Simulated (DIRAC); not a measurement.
**CdF+: OLYP/dyall-v2z (DC, basis special F:cc-pVDZ, uncontracted yes)**

What is the energy change on altering one bond length of CdF+ at OLYP/dyall-v2z (DC, basis special F:cc-pVDZ, uncontracted yes)? 

Program for the calculation: DIRAC 26.1 (patched).

13 further runs of the same task are left out: 2 that didn't finish, 11 set aside as unsound or not needed.

## (1) The system as given

CdF+ has 2 atoms, charge +1, and is taken as a singlet. Geometry: optimised at HF/X2C-SO.

Bond lengths: Cd1–F2 1.905 Å.

## (2) The energy at OLYP/dyall-v2z (DC, basis special F:cc-pVDZ, uncontracted yes)

CdF.xyz

```xyz
2
CdF
Cd      0.00000000      0.00000000      0.00000000
F       0.00000000      0.00000000      1.90506266
```

calc.inp

```
! energy
**DIRAC
.WAVE FUNCTION
.PROPERTIES
**HAMILTONIAN
.DFT
OLYP
**INTEGRALS
*READIN
.UNCONTRACT
**WAVE FUNCTION
.SCF
**PROPERTIES
.DIPOLE
**MOLECULE
*BASIS
.DEFAULT
dyall.v2z
.SPECIAL
F BASIS cc-pVDZ
*CHARGE
.CHARGE
 1
*END OF
```

On the command line:

```sh
$ pam --inp=calc.inp --mol=CdF.xyz --noarch --mw=163 --aw=368
```

What it wrote:

```text
[...]
   for large components
[...]
 Ordinary (field-free non-relativistic) Hamiltonian integrals not calculated.
[...]
Full group is:  C(oo,v)
Represented as: C2v
[...]
 * Kohn-Sham calculation using the xc functional: OLYP
[...]
   Total charge of atoms =  57
[...]
 * Number of fermion irreps: 1
[...]
It.    1    -3314.524647213      0.00D+00  0.00D+00  0.00D+00               0.13978802s   Atom. scrpot
[...]
It.   30    -5697.852983860     -4.00D-11 -6.12D-07  3.50D-08   DIIS   9    2.44000000s   LL SL
[...]
* Convergence after   30 iterations.
[...]
                                   TOTAL ENERGY
                                   ------------
   Charge of molecule : 1
   Electronic energy                        :    -5817.8515354141555
   Other contributions to the total energy
   Nuclear repulsion energy                 :      119.9984440170635
   SS Coulombic correction                  :        0.0001075374945
[...]
   Total energy                             :    -5697.8529838595978
[...]
  * Closed shell, f = 1.0000
    -974.501113743  ( 2)       -145.059945970  ( 2)       -135.083616448  ( 2)       -128.006824127  ( 2)        -27.338477932  ( 2)
     -24.479080460  ( 2)        -23.340279831  ( 2)        -22.072694506  ( 2)        -15.006148888  ( 2)        -14.747608615  ( 2)
      -4.248329623  ( 2)         -2.966555818  ( 2)         -2.752515403  ( 2)         -1.246796534  ( 2)         -0.803347920  ( 2)
      -0.779022025  ( 2)         -0.568545449  ( 2)         -0.520976006  ( 2)
[...]
  * Closed shell, f = 1.0000
    -128.007767482  ( 2)        -22.076419510  ( 2)        -15.009645640  ( 2)        -14.749010450  ( 2)         -2.753022328  ( 2)
      -0.800276864  ( 2)         -0.775661145  ( 2)         -0.519038799  ( 2)
  * Virtual eigenvalues, f = 0.0000
      -0.263665624  ( 2)         -0.035462834  ( 2)          0.255753701  ( 2)          0.284526349  ( 2)          0.665911514  ( 2)
[...]
  * Closed shell, f = 1.0000
     -14.752103978  ( 2)         -0.773455325  ( 2)
  * Virtual eigenvalues, f = 0.0000
       0.261770784  ( 2)          0.667624324  ( 2)          0.670215672  ( 2)          2.405195628  ( 2)          2.694102395  ( 2)
       2.698564945  ( 2)          3.280843178  ( 2)          9.545404946  ( 2)         30.921019525  ( 2)         90.933620575  ( 2)
[...]
* HOMO - LUMO gap:
    E(LUMO) :    -0.44563157 au (symmetry E1 )
  - E(HOMO) :    -0.51903880 au (symmetry E1 )
  ------------------------------------------
    gap     :     0.07340722 au
[...]
* Dipole moment:
          Electronic               Nuclear                  Total
          contribution             contribution             contribution
----------------------------------------------------------------------------
x         0.00000000 Debye         0.00000000 Debye         0.00000000 Debye
y         0.00000000 Debye         0.00000000 Debye         0.00000000 Debye
z       -12.52783224 Debye         7.79439720 Debye        -4.73343504 Debye
----------------------------------------------------------------------------
[...]
```

Wall time 80 s (1 thread of Intel Xeon 6975P-C (Granite Rapids), shared host); peak memory 0.088 GiB.

## (3) The distorted shape, same level

mol.xyz

```xyz
2
CdF
Cd      0.00000000      0.00000000     -0.39000000
F       0.00000000      0.00000000      1.95000000
```

dft.inp

```
**DIRAC
.WAVE FUNCTION
.PROPERTIES
**HAMILTONIAN
.DFT
OLYP
**INTEGRALS
*READIN
.UNCONTRACT
**WAVE FUNCTION
.SCF
**PROPERTIES
.DIPOLE
**MOLECULE
*BASIS
.DEFAULT
dyall.v2z
.SPECIAL
F BASIS cc-pVDZ
*CHARGE
.CHARGE
 1
**END OF INPUT
```

On the command line:

```sh
$ pam --inp=dft.inp --mol=mol.xyz --noarch --mw=163 --aw=368
```

What it wrote, cut to the lines that bear on the results:

```text
[...]
   for large components
[...]
 Ordinary (field-free non-relativistic) Hamiltonian integrals not calculated.
[...]
Full group is:  C(oo,v)
Represented as: C2v
[...]
 * Kohn-Sham calculation using the xc functional: OLYP
[...]
   Total charge of atoms =  57
[...]
 * Number of fermion irreps: 1
[...]
It.    1    -3334.626766221      0.00D+00  0.00D+00  0.00D+00               0.13434801s   Atom. scrpot
[...]
It.   35    -5697.822592797      1.46D-11  3.58D-07  1.69D-08   DIIS   9    2.21400000s   LL SL
[...]
* Convergence after   35 iterations.
[...]
                                   TOTAL ENERGY
                                   ------------
   Charge of molecule : 1
   Electronic energy                        :    -5795.5169346009425
   Other contributions to the total energy
   Nuclear repulsion energy                 :       97.6942542542769
   SS Coulombic correction                  :        0.0000875494296
[...]
   Total energy                             :    -5697.8225927972362
[...]
  * Closed shell, f = 1.0000
    -974.512453193  ( 2)       -145.070236169  ( 2)       -135.094044579  ( 2)       -128.017405742  ( 2)        -27.348148908  ( 2)
     -24.455854575  ( 2)        -23.350005844  ( 2)        -22.083168811  ( 2)        -15.016609099  ( 2)        -14.758138563  ( 2)
      -4.256444897  ( 2)         -2.974580173  ( 2)         -2.759636078  ( 2)         -1.193958091  ( 2)         -0.806042926  ( 2)
      -0.779828791  ( 2)         -0.540271028  ( 2)         -0.480839197  ( 2)
[...]
* HOMO - LUMO gap:
    E(LUMO) :    -0.46141685 au (symmetry E1 )
  - E(HOMO) :    -0.47933965 au (symmetry E1 )
  ------------------------------------------
    gap     :     0.01792279 au
[...]
* Dipole moment:
          Electronic               Nuclear                  Total
          contribution             contribution             contribution
----------------------------------------------------------------------------
x         0.00000000 Debye         0.00000000 Debye         0.00000000 Debye
y         0.00000000 Debye         0.00000000 Debye         0.00000000 Debye
z       -14.69394295 Debye         9.57390527 Debye        -5.12003768 Debye
----------------------------------------------------------------------------
[...]
```

It took 90 s on 1 thread of Intel Xeon 6975P-C (Granite Rapids), shared host; peak memory 0.084 GiB.

## (4) What came out

At OLYP/dyall-v2z (DC, basis special F:cc-pVDZ, uncontracted yes):

| quantity | value |
| --- | --- |
| first shape: total energy | -5697.85298 Eh |
| first shape: HOMO energy | -14.12 eV |
| first shape: LUMO energy | -12.13 eV |
| first shape: HOMO–LUMO gap | 2.00 eV |
| distorted shape: total energy | -5697.82259 Eh |
| distorted shape: HOMO energy | -13.04 eV |
| distorted shape: LUMO energy | -12.56 eV |
| distorted shape: HOMO–LUMO gap | 0.49 eV |
| energy change with the Cd1–F2 bond stretched from 1.905 to 2.340 Å | 0.827 eV |

What this shows: With the Cd1–F2 bond stretched from 1.905 to 2.340 Å the energy rises by 0.83 eV (79.8 kJ/mol). The first shape isn't relaxed at this level, so the change isn't measured from a minimum.
